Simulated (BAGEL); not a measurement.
# C2H4CuF (Cu(C2H4)F): levels of theory compared

Aim: a comparison of 5 runs (HF/STO-3G, HF/6-31G*, B3LYP/6-31G*, PBE0/6-31G*, RI-MP2/6-31G*) of C2H4CuF (Cu(C2H4)F). 

Program for the calculation: BAGEL 1.2.2.

25 further runs of the same task are left out: 6 that didn't finish, 19 set aside as unsound or not needed.

## 1. Starting point

C2H4CuF: 8 atoms, total charge 0, spin state singlet. SMILES: `[F][Cu]1<-[CH2]=[CH2]->1`. The shape comes from GFN2-xTB, which is rough for such elements, and wasn't checked as a minimum. This is one conformer, not always the lowest.

Bond lengths: Cu1–C2 1.944 Å, Cu1–C3 1.986 Å, C2–C3 1.378 Å, Cu1–F8 1.700 Å, C2–H4 1.084 Å, C2–H5 1.084 Å, C3–H6 1.079 Å, C3–H7 1.079 Å. Some angles: Cu1–C2–C3 71.1°, C2–Cu1–C3 41.0°, C2–Cu1–F8 178.1°, C3–Cu1–F8 137.1°, Cu1–C3–C2 67.8°, Cu1–C2–H4 110.1°, Cu1–C2–H5 110.2°, C3–C2–H4 119.9°, C3–C2–H5 119.9°, Cu1–C3–H6 108.8°.

## 2. The energy at HF/STO-3G (density fitting with qzvpp-jkfit) (run 1)

The input, hf.json:

```json
{ "bagel" : [

{
  "title" : "molecule",
  "basis" : "sto-3g",
  "df_basis" : "qzvpp-jkfit",
  "angstrom" : true,
  "geometry" : [
    { "atom" : "Cu", "xyz" : [      -0.122660,       0.179040,      -1.258380 ] },
    { "atom" : "C", "xyz" : [      -0.403380,       0.584320,       0.622060 ] },
    { "atom" : "C", "xyz" : [       0.377500,      -0.546980,       0.521750 ] },
    { "atom" : "H", "xyz" : [       0.053710,       1.535520,       0.870870 ] },
    { "atom" : "H", "xyz" : [      -1.454860,       0.494010,       0.871040 ] },
    { "atom" : "H", "xyz" : [      -0.051990,      -1.531250,       0.629570 ] },
    { "atom" : "H", "xyz" : [       1.449420,      -0.494580,       0.631040 ] },
    { "atom" : "F", "xyz" : [       0.152260,      -0.220070,      -2.887960 ] }
  ]
},

{
  "title" : "hf",
  "charge" : 0
},

{
  "title" : "print",
  "file" : "orbitals.molden",
  "orbitals" : true
}

]}
```

On the command line:

```sh
$ BAGEL_NUM_THREADS=1 BAGEL hf.json > hf.out
```

What it wrote:

```text
* using 1 threads per process

  ===============================================================
  ===============================================================

  *** Geometry ***

  { "atom" : "Cu", "xyz" : [     -0.231794,      0.338337,     -2.377994 ] },
  { "atom" : "C", "xyz" : [     -0.762278,      1.104205,      1.175523 ] },
  { "atom" : "C", "xyz" : [      0.713372,     -1.033642,      0.985965 ] },
[... 4 lines of this table left out ...]
  { "atom" : "F", "xyz" : [      0.287730,     -0.415872,     -5.457453 ] },

  Number of auxiliary basis functions:      563

  Since a DF basis is specified, we compute 2- and 3-index integrals:
    o Being stored without compression. Storage requirement is 0.006 GB

  Number of basis functions:       37
  Number of electrons      :       54

    * METHOD: MOLECULE                             0.30

  *** RHF ***

  === Nuclear Repulsion ===
   252.9673625810

      * DIIS with orbital gradients will be used.

  === RHF iteration (sto-3g) ===
      0      -1787.51683295          0.12766334           0.05
      1      -1787.76316175          0.11858178           0.05
      2      -1793.37674380          0.04844526           0.05
[... 89 lines of this table left out ...]
     92      -1795.40201181          0.00000001           0.03
    * SCF iteration converged.

    * Permanent dipole moment:
           (   -0.054600,     0.078160,    -0.500172) a.u.

    * METHOD: HF                                   3.22

    * METHOD: PRINT                                0.00

  ===============================================================
```

Run time: 3.9 s. Hardware: 1 thread of Intel Xeon Platinum 8488C (Sapphire Rapids), shared host; peak memory 0.082 GiB.

## 3. A single-point energy at HF/6-31G(d) (density fitting with qzvpp-jkfit, spherical functions) (run 2)

The input, calc.json:

```json
{ "bagel" : [

{
  "title" : "molecule",
  "basis" : "6-31gs.json",
  "df_basis" : "qzvpp-jkfit",
  "angstrom" : true,
  "geometry" : [
    { "atom" : "Cu", "xyz" : [      -0.122660,       0.179040,      -1.258380 ] },
    { "atom" : "C", "xyz" : [      -0.403380,       0.584320,       0.622060 ] },
    { "atom" : "C", "xyz" : [       0.377500,      -0.546980,       0.521750 ] },
    { "atom" : "H", "xyz" : [       0.053710,       1.535520,       0.870870 ] },
    { "atom" : "H", "xyz" : [      -1.454860,       0.494010,       0.871040 ] },
    { "atom" : "H", "xyz" : [      -0.051990,      -1.531250,       0.629570 ] },
    { "atom" : "H", "xyz" : [       1.449420,      -0.494580,       0.631040 ] },
    { "atom" : "F", "xyz" : [       0.152260,      -0.220070,      -2.887960 ] }
  ]
},

{ "title" : "hf" },

{ "title" : "print", "file" : "orbitals.molden", "orbitals" : true }

]}
```

The basis set 6-31G* is read from a file made from the Basis Set Exchange's data (not shown).

On the command line:

```sh
$ BAGEL_NUM_THREADS=1 BAGEL calc.json > calc.out
```

What it wrote:

```text
* using 1 threads per process

  ===============================================================
  ===============================================================

  *** Geometry ***

  { "atom" : "Cu", "xyz" : [     -0.231794,      0.338337,     -2.377994 ] },
  { "atom" : "C", "xyz" : [     -0.762278,      1.104205,      1.175523 ] },
  { "atom" : "C", "xyz" : [      0.713372,     -1.033642,      0.985965 ] },
[... 4 lines of this table left out ...]
  { "atom" : "F", "xyz" : [      0.287730,     -0.415872,     -5.457453 ] },

  Number of auxiliary basis functions:      563

  Since a DF basis is specified, we compute 2- and 3-index integrals:
    o Being stored without compression. Storage requirement is 0.032 GB

  Number of basis functions:       84
  Number of electrons      :       54

    * METHOD: MOLECULE                             0.49

  *** RHF ***

  === Nuclear Repulsion ===
   252.9673625810

      * DIIS with orbital gradients will be used.

  === RHF iteration (6-31gs.json) ===
      0      -1815.56743950          0.03273060           0.14
      1      -1814.13140558          0.06937834           0.09
      2      -1816.09994670          0.00691353           0.09
[... 17 lines of this table left out ...]
     20      -1816.12742596          0.00000001           0.09
    * SCF iteration converged.

    * Permanent dipole moment:
           (    0.260937,    -0.378683,    -2.149005) a.u.

    * METHOD: HF                                   2.36

    * METHOD: PRINT                                0.01

  ===============================================================
```

Wall time 3.3 s (1 thread of Intel Xeon Platinum 8488C (Sapphire Rapids), shared host); peak memory 0.14 GiB.

Run 3 isn't shown in full; the table further down has it.

## 4. The energy at PBE0/6-31G(d) (density fitting with qzvpp-jkfit, spherical functions) (run 4)

The input, input.json:

```json
{ "bagel": [

{
  "title": "molecule",
  "basis": "6-31gs.json",
  "df_basis": "qzvpp-jkfit",
  "angstrom": true,
  "geometry": [
    { "atom": "Cu", "xyz": [   -0.122660,    0.179040,   -1.258380 ] },
    { "atom": "C", "xyz": [   -0.403380,    0.584320,    0.622060 ] },
    { "atom": "C", "xyz": [    0.377500,   -0.546980,    0.521750 ] },
    { "atom": "H", "xyz": [    0.053710,    1.535520,    0.870870 ] },
    { "atom": "H", "xyz": [   -1.454860,    0.494010,    0.871040 ] },
    { "atom": "H", "xyz": [   -0.051990,   -1.531250,    0.629570 ] },
    { "atom": "H", "xyz": [    1.449420,   -0.494580,    0.631040 ] },
    { "atom": "F", "xyz": [    0.152260,   -0.220070,   -2.887960 ] }
  ]
},
{ "title": "ks", "xc_func": "pbe0" },
{ "title": "print", "file": "orbitals.molden", "orbitals": true }

]}
```

The basis set 6-31G* is read from a file made from the Basis Set Exchange's data (not shown).

On the command line:

```sh
$ BAGEL_NUM_THREADS=1 BAGEL input.json > input.out
```

What it wrote:

```text
* using 1 threads per process

  ===============================================================
  ===============================================================

  *** Geometry ***

  { "atom" : "Cu", "xyz" : [     -0.231794,      0.338337,     -2.377994 ] },
  { "atom" : "C", "xyz" : [     -0.762278,      1.104205,      1.175523 ] },
  { "atom" : "C", "xyz" : [      0.713372,     -1.033642,      0.985965 ] },
[... 4 lines of this table left out ...]
  { "atom" : "F", "xyz" : [      0.287730,     -0.415872,     -5.457453 ] },

  Number of auxiliary basis functions:      563

  Since a DF basis is specified, we compute 2- and 3-index integrals:
    o Being stored without compression. Storage requirement is 0.032 GB

  Number of basis functions:       84
  Number of electrons      :       54

    * METHOD: MOLECULE                             0.44

  *** Kohn-Sham DFT ***

    * Removing 15283 points whose weight is below 1.00e-10
    * Grid points: 103965

  === Nuclear Repulsion ===
   252.9673625810

       - DIIS with orbital gradients will be used.

  === KS iteration (pbe0 / 6-31gs.json) ===
      0      -1702.54800191          0.12020217           0.70
      1      -1616.54045092          0.21851018           0.42
      2      -1691.79595474          0.13477278           0.42
[... 30 lines of this table left out ...]
     33      -1818.26463851          0.00000001           0.43
    * SCF iteration converged.

    * Permanent dipole moment:
           (    0.187046,    -0.271428,    -1.630384) a.u.

    * METHOD: KS                                  15.56

    * METHOD: PRINT                                0.01

  ===============================================================
```

It took 17 s on 1 thread of Intel Xeon Platinum 8488C (Sapphire Rapids), shared host; peak memory 0.45 GiB.

## 5. The energy at RI-MP2/6-31G(d) (density fitting with qzvpp-jkfit, spherical functions) (run 5)

The input, input.json:

```json
{ "bagel": [

{
  "title": "molecule",
  "basis": "6-31gs.json",
  "df_basis": "qzvpp-jkfit",
  "angstrom": true,
  "geometry": [
    { "atom": "Cu", "xyz": [      -0.122660,       0.179040,      -1.258380 ] },
    { "atom": "C", "xyz": [      -0.403380,       0.584320,       0.622060 ] },
    { "atom": "C", "xyz": [       0.377500,      -0.546980,       0.521750 ] },
    { "atom": "H", "xyz": [       0.053710,       1.535520,       0.870870 ] },
    { "atom": "H", "xyz": [      -1.454860,       0.494010,       0.871040 ] },
    { "atom": "H", "xyz": [      -0.051990,      -1.531250,       0.629570 ] },
    { "atom": "H", "xyz": [       1.449420,      -0.494580,       0.631040 ] },
    { "atom": "F", "xyz": [       0.152260,      -0.220070,      -2.887960 ] }
  ]
},

{ "title": "hf", "charge": 0 },

{ "title": "mp2", "charge": 0, "ncore": 8 }

]}
```

The basis set 6-31G* is read from a file made from the Basis Set Exchange's data (not shown).

On the command line:

```sh
$ BAGEL_NUM_THREADS=1 BAGEL input.json > input.out
```

What it wrote:

```text
* using 1 threads per process

  ===============================================================
  ===============================================================

  *** Geometry ***

  { "atom" : "Cu", "xyz" : [     -0.231794,      0.338337,     -2.377994 ] },
  { "atom" : "C", "xyz" : [     -0.762278,      1.104205,      1.175523 ] },
  { "atom" : "C", "xyz" : [      0.713372,     -1.033642,      0.985965 ] },
[... 4 lines of this table left out ...]
  { "atom" : "F", "xyz" : [      0.287730,     -0.415872,     -5.457453 ] },

[... 23 lines left out ...]
    * SCF iteration converged.
[... 1 line left out ...]
    * Permanent dipole moment:
[... 2 lines left out ...]
    * METHOD: HF                                   2.22

  *** RHF ***

  === Nuclear Repulsion ===
   252.9673625810

      * DIIS with orbital gradients will be used.

  === RHF iteration (6-31gs.json) ===
      0      -1816.12742596          0.00000001           0.08
    * SCF iteration converged.

    * Permanent dipole moment:
           (    0.260937,    -0.378683,    -2.149005) a.u.

  === DF-MP2 calculation ===

    * freezing 8 orbitals
    * 3-index integral transformation done
    * assembly done

      MP2 correlation energy:   -0.8535140398      0.07

      MP2 total energy:       -1816.9809400015

    * METHOD: MP2                                  0.25

  ===============================================================
```

It took 3.6 s on 1 thread of Intel Xeon Platinum 8488C (Sapphire Rapids), shared host; peak memory 0.14 GiB.

## 6. All runs side by side

```csv
run,level,frozen core orbitals,energy (Eh),dipole moment (D),HOMO energy (eV),LUMO energy (eV),wall time
1,HF/STO-3G (density fitting with qzvpp-jkfit),–,-1795.402012,1.29,-5.14,4.34,3.9 s
2,"HF/6-31G* (density fitting with qzvpp-jkfit, spherical functions)",–,-1816.127426,5.59,-10.65,1.79,3.3 s
3,"B3LYP/6-31G* (density fitting with qzvpp-jkfit, spherical functions)",–,-1818.750826,4.18,-6.80,-1.65,16 s
4,"PBE0/6-31G* (density fitting with qzvpp-jkfit, spherical functions)",–,-1818.264639,4.23,-7.04,-1.42,17 s
5,"RI-MP2/6-31G* (density fitting with qzvpp-jkfit, spherical functions)",8,-1816.980940,–,–,–,3.6 s
```

## 7. What came out

| quantity | value |
| --- | --- |
| run 5: total energy | -1816.98094 Eh |
| run 5: correlation energy (8 core orbitals frozen) | -853.5 mEh |

**Reading.** Over runs 1, 2, 3, 4 the dipole moment (its size) runs from 1.29 D (HF/STO-3G) to 5.59 D (HF/6-31G*). Over runs 1, 2, 3, 4 the HOMO–LUMO gap runs from 5.15 eV (B3LYP/6-31G*) to 12.44 eV (HF/6-31G*). Exact exchange widens orbital gaps. Totals of different functionals can't be ranked against each other. In run 1 the basis is minimal, so the values are rough. All runs together took 43 s, the longest 17 s.
